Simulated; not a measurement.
**CH₄BClO: two torsions**

Computed with an electronic-structure code. Level: RKS r2SCAN-D4/def2-SVP.

### Step 1. The starting structure

SMILES `OCBCl`, 8 atoms, charge 0, spin multiplicity 1.

Atoms are counted from 1 here; the program's logs count them from 0.

Bond lengths: O1–C2 1.405 Å, O1–H5 0.978 Å, C2–B3 1.559 Å, C2–H6 1.124 Å, C2–H7 1.127 Å, B3–Cl4 1.767 Å, B3–H8 1.213 Å. Angles: C2–O1–H5 106.8°, O1–C2–B3 119.9°, O1–C2–H6 111.1°, O1–C2–H7 111.6°, B3–C2–H6 105.9°, B3–C2–H7 104.6°, H6–C2–H7 102.0°, C2–B3–Cl4 119.1°, C2–B3–H8 122.9°, Cl4–B3–H8 118.0°.

Geometry (Å):

```
O    -0.1641    1.4914   -0.5394
C     0.4718    0.4582    0.1690
B    -0.1491   -0.9713    0.1835
Cl   -1.6278   -1.2745   -0.7342
H    -0.9383    1.0938   -0.9845
H     0.6232    0.7396    1.2464
H     1.5309    0.3046   -0.1845
H     0.3454   -1.8989    0.7880
```

This geometry comes from a loose relaxation at PBE in a small basis, which is not shown.

### Step 3. Setting up the map

First coordinate, dihedral O1–C2–B3–Cl4: 10 values from −180 to 144 °, periodic. Second coordinate, dihedral H5–O1–C2–B3: 10 values from −180 to 144 °, periodic.

Energies count from the relaxed molecule at the same level. Points are written as (first, second).

(The set-up runs are not shown.)

### Step 4. The run at (72°, 72°)

Contents of input.yaml:

```yaml
crystal:
  periodic: [false, false, false]
  atoms:
    - { symbol: O, position_ang: [-0.31281, 1.053509, -0.663364] }
    - { symbol: C, position_ang: [0.590617, 0.300452, 0.101157] }
    - { symbol: B, position_ang: [-0.625824, -0.610617, 0.424349] }
    - { symbol: Cl, position_ang: [-1.123566, -1.582129, -0.959414] }
    - { symbol: H, position_ang: [-1.05243, 1.660696, -0.518832] }
    - { symbol: H, position_ang: [0.751757, 0.963065, 0.975635] }
    - { symbol: H, position_ang: [1.574517, 0.098095, -0.357453] }
    - { symbol: H, position_ang: [-0.67083, -1.2691, 1.436685] }
basis:
  gaussian: { orbitals: def2-SVP }
hamiltonian:
  xc: r2scan
  dispersion: d4
output:
  forces: true
relax:
  f_tol: 0.015
  max_steps: 60
  escape_saddle: false
  constraints: [{ sites: [0, 1, 2, 3] }, { sites: [4, 0, 1, 2] }]
```

Started as:

```
dft run input.yaml --threads 1 --pin off --max-ram 2560MiB --backend cpu --events-out ev --progress --plain --runs-dir out
```

Q: Estimate wall time and peak memory on 1 thread of AMD EPYC 9R45 (Zen 5), shared host.

About 12 s, with a peak of 0.18 GiB.
